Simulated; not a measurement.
# Se: what a guessed cell relaxes into, part 3 of 3

Aim: relax a trial structure of Se and see where it ends.

DFT PBE, scalar-relativistic, plane waves, PAW. The steps go on from the part before.

### 4 Final relaxation

The end of the coarse run is made exact in the group found at a tolerance of 0.06 Å and reduced to its primitive cell.

Contents of input.yaml:

```yaml
crystal:
  lattice:
    - [-1.7211880695, 1.7211880695, 1.7211880695]
    - [1.7211880695, -1.7211880695, 1.7211880695]
    - [1.7211880695, 1.7211880695, -1.7211880695]
  atoms:
    - { symbol: Se, position: [0.0, 0.0, 0.0] }
basis:
  ecutwfc: 420
kpoints:
  mp_grid: { grid: [22, 22, 22] }
hamiltonian:
  xc: pbe
scf:
  occupations: { method: gaussian, width: 0.1 }
output:
  forces: true
  stress: true
  eigenvalues: true
relax:
  adjacent_minimum: "off"
  f_tol: 0.01
  max_steps: 80
  cell: { stress_tol: 0.05 }
```

Command:

```
$ dft run input.yaml --threads 1 --pin off --max-ram 2560MiB --backend cpu --events-out ev --progress --plain --runs-dir out
```

Standard output:

```text
Warning: RAYON_NUM_THREADS=1 ignored (pool sized by the plan → 1); use --threads N
Engine: dft, x86_64-unknown-linux-gnu
Pseudopotentials: kind: paw
Pseudopotential: Se, paw, valence charge 16, recommended cutoff 420 eV (normal), Se.paw
Functional definition: PBE
  parameter kappa = 0.804
  parameter beta = 0.06672455060314922
  exchange = pbe_x(kappa = kappa, mu = beta*pi^2/3)
  correlation = pbe_c(beta = beta)
Crystal: 1 atoms, lattice volume = 20.396 Å³
Basis set: ecut = 420 eV, 381 PW (Γ), exchange–correlation on 40×40×40 points (8 copies of the dense FFT grid, shifted against one another)
Bands: 12, of which v1, the nominal top of the filled ones, is band 8 counted from 1 (7 counted from 0)
Symmetry: 48 space group operations
Space group: Im-3m (ITA 229), of the structure as read, at distance tolerance 2.7e-5 Å
k-points: 328 of 10648
Non-local potential: Se, projectors of the file, l = 0: 2, l = 1: 2, l = 2: 3, l = 3: 1
PAW form: soft (Blöchl's): semilocal exchange-correlation on the pseudo side does not see the compensation charge
PAW one-centre angular grid: Se, 590 points (default); XC on 64 Gauss nodes
Initial density: superposition of atomic densities (neutral atoms: chi_scale 0, normalization atom), corrected by the library's trained network
Initial wavefunctions: pseudopotential atomic-orbital guess
Functional: x = pbe(κ = 0.804, μ = 0.2195149727645171), c = pbe(β = 0.06672455060314922)
SCF iter   1: F=—  HF=-5468.491146 eV  |F-HF|=—  |Δ(HF+E_count)|=         —  Δρ=1.23e-3  dr2=9.73e-5  ethr=1.77e-3  ⟨swp⟩=5.1  Hψ=23329  notcnv=0
preconditioner: auto → Kerker (q_TF=auto, 2.620 Å⁻¹)  [metal: Δε(μ)=0.025 eV  Ē_g=14.957 eV  σ=0.100 eV  W_gap=0.14  n_scr=12 (ndim 8)  ℏωp=20.1 eV  f_vac=0.000  D(μ)=0.96/eV (n_scr^D=12)]
SCF iter   2: F=—  HF=-5468.491334 eV  |F-HF|=—  |Δ(HF+E_count)|=   1.88e-4  Δρ=7.03e-4  dr2=2.52e-5  ethr=6.08e-7  ⟨swp⟩=2.0  Hψ=9084  notcnv=0
SCF iter   3: F=—  HF=-5468.491441 eV  |F-HF|=—  |Δ(HF+E_count)|=   1.07e-4  Δρ=2.47e-4  dr2=4.04e-6  ethr=1.58e-7  ⟨swp⟩=2.0  Hψ=6511  notcnv=0
SCF iter   4: F=—  HF=-5468.491451 eV  |F-HF|=—  |Δ(HF+E_count)|=   9.68e-6  Δρ=6.50e-5  dr2=3.74e-7  ethr=2.53e-8  ⟨swp⟩=2.0  Hψ=6510  notcnv=0
iter 5 did not close the SCF: its close was put off for the readings that it lacked (scf_convergence_deferred on its scf_iter line)
SCF iter   5: F=-5468.491451 eV  HF=-5468.491451 eV  |F-HF|=1.17e-8  |Δ(HF+E_count)|=   2.65e-7  Δρ=1.52e-5  dr2=2.71e-8  ethr=2.34e-9  ⟨swp⟩=2.0  Hψ=6512  notcnv=0
SCF iter   6: F=-5468.491451 eV  HF=-5468.491451 eV  |F-HF|=4.46e-9  |Δ(HF+E_count)|=   2.99e-9  Δρ=4.36e-6  dr2=4.06e-9  ethr=1.69e-10  ⟨swp⟩=2.4  Hψ=13500  notcnv=0
SCF 1 converged in 6 iterations: F = -5468.491451 eV  dr2 = 4.06e-9
relax step   1: F+E_penalty+E_count = -5468.49145116 eV  Δ(F+E_penalty+E_count) = +0.000e0 eV  max|allowed force component| = 0.000e0 eV/Å  Δτ_max = 0.0000 Å  P = -0.216 GPa  Ω = 20.396 Å³  (6 SCF iters, dr2 threshold 1.00e-7 eV, accepted)
Crystal: 1 atoms, lattice volume = 20.308 Å³
Initial density: handed on by an earlier stage of this run
Initial wavefunctions: those handed on with the density
iter 1 solved again at ethr=8.08e-9 eV; its pass at ethr=3.10e-3 eV (dr2=1.29e-6 eV) is discarded
SCF iter   1: F=—  HF=-5468.491496 eV  |F-HF|=—  |Δ(HF+E_count)|=         —  Δρ=7.72e-5  dr2=1.22e-6  ethr=8.08e-9  ⟨swp⟩=2.6  Hψ=28340  notcnv=0
preconditioner: auto → Kerker (q_TF=auto, 2.622 Å⁻¹)  [metal: Δε(μ)=0.020 eV  Ē_g=14.984 eV  σ=0.100 eV  W_gap=0.11  n_scr=12 (ndim 8)  ℏωp=20.2 eV  f_vac=0.000  D(μ)=0.95/eV (n_scr^D=12)]
SCF iter   2: F=—  HF=-5468.491491 eV  |F-HF|=—  |Δ(HF+E_count)|=   5.68e-6  Δρ=5.00e-5  dr2=5.21e-7  ethr=7.60e-9  ⟨swp⟩=2.0  Hψ=6553  notcnv=0
SCF iter   3: F=-5468.491491 eV  HF=-5468.491491 eV  |F-HF|=2.53e-8  |Δ(HF+E_count)|=   4.11e-8  Δρ=1.89e-5  dr2=8.34e-8  ethr=6.25e-10  ⟨swp⟩=3.0  Hψ=13959  notcnv=0
SCF 2 converged in 3 iterations: F = -5468.491491 eV  dr2 = 8.34e-8
relax step   2: F+E_penalty+E_count = -5468.49149083 eV  Δ(F+E_penalty+E_count) = -3.968e-5 eV  max|allowed force component| = 0.000e0 eV/Å  Δτ_max = 0.0000 Å  P = +0.093 GPa  Ω = 20.308 Å³  energy of the carried Pulay correction = +5.867e-6 eV  (3 SCF iters, dr2 threshold 1.00e-7 eV, accepted)
Crystal: 1 atoms, lattice volume = 20.334 Å³
iter 1 solved again at ethr=7.41e-11 eV; its pass at ethr=3.10e-3 eV (dr2=1.19e-8 eV) is discarded
SCF iter   1: F=—  HF=-5468.491502 eV  |F-HF|=—  |Δ(HF+E_count)|=         —  Δρ=9.44e-6  dr2=4.54e-9  ethr=7.41e-11  ⟨swp⟩=3.1  Hψ=29407  notcnv=0
preconditioner: auto → Kerker (q_TF=auto, 2.621 Å⁻¹)  [metal: Δε(μ)=0.022 eV  Ē_g=14.975 eV  σ=0.100 eV  W_gap=0.12  n_scr=12 (ndim 8)  ℏωp=20.2 eV  f_vac=0.000  D(μ)=0.95/eV (n_scr^D=12)]
SCF iter   2: F=-5468.491497 eV  HF=-5468.491497 eV  |F-HF|=3.47e-9  |Δ(HF+E_count)|=   5.58e-6  Δρ=5.22e-6  dr2=1.47e-9  ethr=2.84e-11  ⟨swp⟩=3.4  Hψ=11072  notcnv=0
SCF 3 converged in 2 iterations: F = -5468.491497 eV  dr2 = 1.47e-9
relax step   3: F+E_penalty+E_count = -5468.49149684 eV  Δ(F+E_penalty+E_count) = -6.009e-6 eV  max|allowed force component| = 0.000e0 eV/Å  Δτ_max = 0.0000 Å  P = -0.000 GPa  Ω = 20.334 Å³  energy of the carried Pulay correction = +4.093e-6 eV  (2 SCF iters, dr2 threshold 2.18e-8 eV, accepted)
Initial wavefunctions: pseudopotential atomic-orbital guess (no wavefunctions were taken with the density)
iter 1 solved again at ethr=8.30e-8 eV; its pass at ethr=3.10e-3 eV (dr2=1.33e-5 eV) is discarded
SCF iter   1: F=—  HF=-5468.491499 eV  |F-HF|=—  |Δ(HF+E_count)|=         —  Δρ=5.20e-6  dr2=1.39e-9  ethr=8.30e-8  ⟨swp⟩=2.4  Hψ=32639  notcnv=0
eigensolver tolerance schedule: the retry pair's looser diagonalisation over-reported the residual by 9576.99 of it (diagonalisation noise at 0.35 of the residual, at the tolerance the schedule requests for it); recorded, not acted on — ethr = c·dr2/N_el stays at c = 1.0e-1
SCF iter   2: F=—  HF=-5468.491493 eV  |F-HF|=—  |Δ(HF+E_count)|=   5.75e-6  Δρ=3.04e-6  dr2=6.04e-10  ethr=8.67e-12  ⟨swp⟩=2.3  Hψ=6887  notcnv=0
SCF iter   3: F=—  HF=-5468.491493 eV  |F-HF|=—  |Δ(HF+E_count)|=   1.15e-9  Δρ=7.17e-7  dr2=4.81e-11  ethr=3.77e-12  ⟨swp⟩=2.0  Hψ=6552  notcnv=0
SCF iter   4: F=—  HF=-5468.491493 eV  |F-HF|=—  |Δ(HF+E_count)|=    0.00e0  Δρ=2.50e-7  dr2=1.00e-11  ethr=1.00e-12  ⟨swp⟩=5.2  Hψ=15626  notcnv=0
SCF iter   5: F=-5468.491493 eV  HF=-5468.491493 eV  |F-HF|=2.73e-12  |Δ(HF+E_count)|=  9.09e-13  Δρ=4.85e-8  dr2=4.34e-13  ethr=1.00e-12  ⟨swp⟩=4.7  Hψ=14231  notcnv=0
SCF 4 converged in 5 iterations: F = -5468.491493 eV  dr2 = 4.34e-13
relax step   4: F+E_penalty+E_count = -5468.49149283 eV  Δ(F+E_penalty+E_count) = +4.011e-6 eV  max|allowed force component| = 0.000e0 eV/Å  Δτ_max = 0.0000 Å  P = -0.000 GPa  Ω = 20.334 Å³  stress off target by 1.09e-4 GPa  SCF on the basis re-selected at this cell (its energy is not comparable with the rows above)  (5 SCF iters)
basis re-selected at this cell: Δ(F+E_penalty+E_count) = +4.011e-6 eV, ΔP = +0.000 GPa vs the last step (what re-selecting the basis moved, of the pressure what is left beyond the Pulay correction that the steps carried, after the strain that the cell walked since its last selection, with what the two solves' SCF thresholds leave and, on support functions, any second-order correction that the steps lacked; it is no measure of the basis error at this ecutwfc). This SCF's stress stands 1.09e-4 GPa from its target on what of the cell is left free (relax.cell.stress_tol is 5.00e-2 GPa) and its largest allowed force component is 0.00e0 eV/Å (relax.f_tol is 1.00e-2 eV/Å): within both
SCF converged after 5 iterations
Free energy (F): -5468.491493 eV
Harris-Foulkes:  -5468.491493 eV  (|F-HF|=2.73e-12)
Internal energy: -5468.486721 eV  (E = F + TS)
E sigma→0 (E₀):  -5468.489107 eV
Entropy (-TS):   -0.004771 eV (-4.771 meV/atom)
Fermi energy:    11.193259 eV
--- Per-component energies (eV) ---
  E_band       = -344.031516
  E_kinetic    = 116.546282
  E_local      = -2063.413535  (includes V_loc(G=0)·N_el)
  E_nonlocal   = -593.933163
  E_hartree    = 1038.644252
  E_xc         = -103.405371
  E_vxc        = -97.162250  (∫ρ·V_xc dr)
  E_paw        = -1912.400171  (= ΣΔE_a)
  E_vpaw       = 216.643207  (= ΣTr[D̂ρ^β])
  E_aug_tail   = -0.000593  (compensation charges beyond the density's cutoff)
  E_ewald      = -1950.524422
  E_smearing   = -0.004771  (= −TS)
  E_closure    = -0.000000  (closes the sum)
  Σ components = -5468.491493   (vs F -5468.491493, Δ=0.00e0)
--- Forces (eV/Å), atoms counted from 1 ---
  atom   1  Se     0.00000000     0.00000000    -0.00000000
  max |Σ_I F_I| component: 1.61e-30 eV/Å
--- Stress (GPa, compression-positive) ---
       -0.000109      -0.000000       0.000000
        0.000000      -0.000109       0.000000
        0.000000      -0.000000      -0.000109
  P = ⅓ Tr σ = -0.0001 GPa (-0.001 kbar)
--- Band table (eV; the first three rows and the last of 328) ---
  k-point 0: bands = ["-37.2737", "-37.2737", "-37.2737", "-37.2661", "-37.2661", "-4.9593", "14.1153", "14.1153", "14.1153", "22.2899", "23.6590", "23.6590"]
  k-point 1: bands = ["-37.2738", "-37.2736", "-37.2734", "-37.2661", "-37.2661", "-4.9159", "13.8301", "14.0225", "14.0993", "22.4829", "23.4542", "23.5928"]
  k-point 2: bands = ["-37.2739", "-37.2732", "-37.2724", "-37.2663", "-37.2662", "-4.7863", "13.0728", "13.7670", "14.0520", "22.5483", "22.9589", "23.7199"]
  k-point 327: bands = ["-37.2747", "-37.2747", "-37.2586", "-37.2586", "-37.2586", "0.7962", "7.9391", "7.9391", "7.9391", "15.2710", "15.2710", "34.2116"]
--- Relaxed structure (3 steps of the walk, 3 accepted, 1 SCFs on fresh bases) ---
  F+E_penalty+E_count = -5468.49149283 eV   max|allowed force component| = 0.000e0 eV/Å   (the final SCF, on the basis selected at the relaxed cell)
  cell:  # Å, volume = 20.3344 Å³
    - [-1.7194529519272237, 1.7194529519272237, 1.7194529519272237]
    - [1.7194529519272237, -1.7194529519272237, 1.7194529519272237]
    - [1.7194529519272237, 1.7194529519272237, -1.7194529519272237]
  atoms:
    - { symbol: Se, position: [0.0, 0.0, 0.0] }
```

Run time: 33 s. Hardware: 1 thread of Intel Xeon at 2.50GHz (Skylake/Cascade Lake), shared host; peak memory 0.4 GiB.

The steps of the relaxation:

| step | E - E(step 1) (eV/cell) | largest force component (eV/Å) | pressure (GPa) | volume (Å³) |
| --- | --- | --- | --- | --- |
| 1 | 0.0000 | 0.0000 | -0.22 | 20.40 |
| 2 | 0.0000 | 0.0000 | 0.09 | 20.31 |
| 3 | 0.0000 | 0.0000 | 0.00 | 20.33 |
| 4 | 0.0000 | 0.0000 | 0.00 | 20.33 |

Step 1 is the start. Step 4 repeats the geometry before it on a plane-wave basis chosen anew for that cell, so its energy need not be comparable with the rows above.

Lengths and angles in the start's conventional setting:

|  | before | after | change |
| --- | --- | --- | --- |
| a (Å) | 3.442 | 3.439 | -0.1 % |
| b (Å) | 3.442 | 3.439 | -0.1 % |
| c (Å) | 3.442 | 3.439 | -0.1 % |
| volume (Å³/atom) | 20.40 | 20.33 | -0.3 % |
| shortest distance (Å) | 2.981 | 2.978 | -0.1 % |
| space group (0.01 Å) | Im-3m | Im-3m | same |

The run keeps the 48 symmetry operations of the start, so it could not have lowered the symmetry.

### 5 Results

What follows sums up all 3 parts. Changes of volume or cell count from the first structure of part 1.

| quantity | value |
| --- | --- |
| symmetry at the end (tolerance 0.05 Å) | space group Im-3m (No. 229) |
| conventional cell | a = 3.439 Å, b = 3.439 Å, c = 3.439 Å, α = 90.00°, β = 90.00°, γ = 90.00° |
| volume | 20.33 Å³/atom |
| energy over the standard state | +0.59 eV/atom |
| gap on the mesh | none (metal) |

The symmetry goes from space group Immm (No. 71) to space group Im-3m (No. 229), and the volume per atom shrinks by 20.9 % from the first guess. It lies above the element's standard state, so it is metastable at best. No finished test with a distortion of lower symmetry is shown, so the end may be a saddle point. Spin polarisation is off in the runs that give these values; a magnetic solution could lie lower.
